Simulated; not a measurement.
# GaS3: a trial structure relaxed

Aim: relax GaS3 from this start, AlF3 type (R-3c, No. 167), and see where it ends.

Method: DFT PBE, scalar-relativistic, plane waves, PAW.

## (1) The starting structure

It takes space group R-3c (No. 167, trigonal). Conventional cell: a = 6.233 Å, b = 6.233 Å, c = 15.734 Å, α = 90.00°, β = 90.00°, γ = 120.00°. Ga (site symmetry -3) is surrounded by 6 S at 2.27 Å. S (site symmetry 2) has 2 Ga at 2.27 Å as nearest neighbours.

Structure file:

```xyz
8
Lattice="3.1165 1.7993 5.2447 -3.1165 1.7993 5.2447 0.0000 -3.5987 5.2447" Properties=species:S:1:pos:R:3 pbc="T T T"
Ga    0.0000    0.0000    7.8671
Ga    0.0000    0.0000    0.0000
S    -0.4519   -1.7993    6.5559
S     1.7842    0.5083    6.5559
S    -1.3323    1.2910    6.5559
S     0.4519    1.7993    9.1783
S    -1.7842   -0.5083    9.1783
S     1.3323   -1.2910    9.1783
```

This is candidate A: AlF3 type (R-3c, No. 167).

## (2) A first look at the start (candidate A)

Input file input.yaml:

```yaml
crystal:
  lattice:
    - [3.1165249273, 1.7993265056, 5.244749408]
    - [-3.1165249273, 1.7993265056, 5.244749408]
    - [0.0, -3.5986530114, 5.244749408]
  atoms:
    - { symbol: Ga, position: [0.5, 0.5, 0.5] }
    - { symbol: Ga, position: [0.0, 0.0, 0.0] }
    - { symbol: S, position: [0.1775, 0.3225, 0.75] }
    - { symbol: S, position: [0.75, 0.1775, 0.3225] }
    - { symbol: S, position: [0.3225, 0.75, 0.1775] }
    - { symbol: S, position: [0.8225, 0.6775, 0.25] }
    - { symbol: S, position: [0.25, 0.8225, 0.6775] }
    - { symbol: S, position: [0.6775, 0.25, 0.8225] }
basis:
  ecutwfc: 420
kpoints:
  mp_grid: { grid: [6, 6, 6] }
hamiltonian:
  xc: pbe
scf:
  occupations: { method: gaussian, width: 0.1 }
  lower_state_search: "off"
output:
  forces: true
  stress: true
  eigenvalues: true
```

Launch:

```sh
$ dft run input.yaml --threads 1 --pin off --max-ram 2560MiB --backend cpu --events-out ev --progress --plain --runs-dir out
```

The log of the run, cut to the lines that bear on the results:

```text
[...]
SCF converged after 7 iterations
Free energy (F): -12972.714324 eV
[...]
E sigma→0 (E₀):  -12972.681926 eV
Entropy (-TS):   -0.064795 eV (-8.099 meV/atom)
Fermi energy:    4.463863 eV
[...]
--- Forces (eV/Å), atoms counted from 1 ---
  atom   1  Ga    -0.00000000    -0.00000000    -0.00000000
  atom   2  Ga    -0.00000000    -0.00000000     0.00000000
  atom   3  S     -0.60112953    -0.00000000    -0.00000000
  atom   4  S      0.30056476    -0.52059344    -0.00000000
  atom   5  S      0.30056476     0.52059344     0.00000000
  atom   6  S      0.60112953    -0.00000000     0.00000000
  atom   7  S     -0.30056476     0.52059344     0.00000000
  atom   8  S     -0.30056476    -0.52059344    -0.00000000
[...]
--- Stress (GPa, compression-positive) ---
        9.484131      -0.000000       0.000000
       -0.000000       9.484131      -0.000000
        0.000000      -0.000000      10.555141
  P = ⅓ Tr σ = 9.8411 GPa (98.411 kbar)
--- Band table (eV; the first three rows and the last of 32) ---
[...]
```

Run time: 29 s. Hardware: 1 thread of AMD EPYC (Zen 3), shared host; peak memory 0.54 GiB.

The probe gives pressure 9.8 GPa, largest force 0.60 eV/Å, gap on this mesh none (metal). Stress or forces are large, so a loose relaxation on a coarse mesh comes first.

(Part 1 of 4 ends here.)
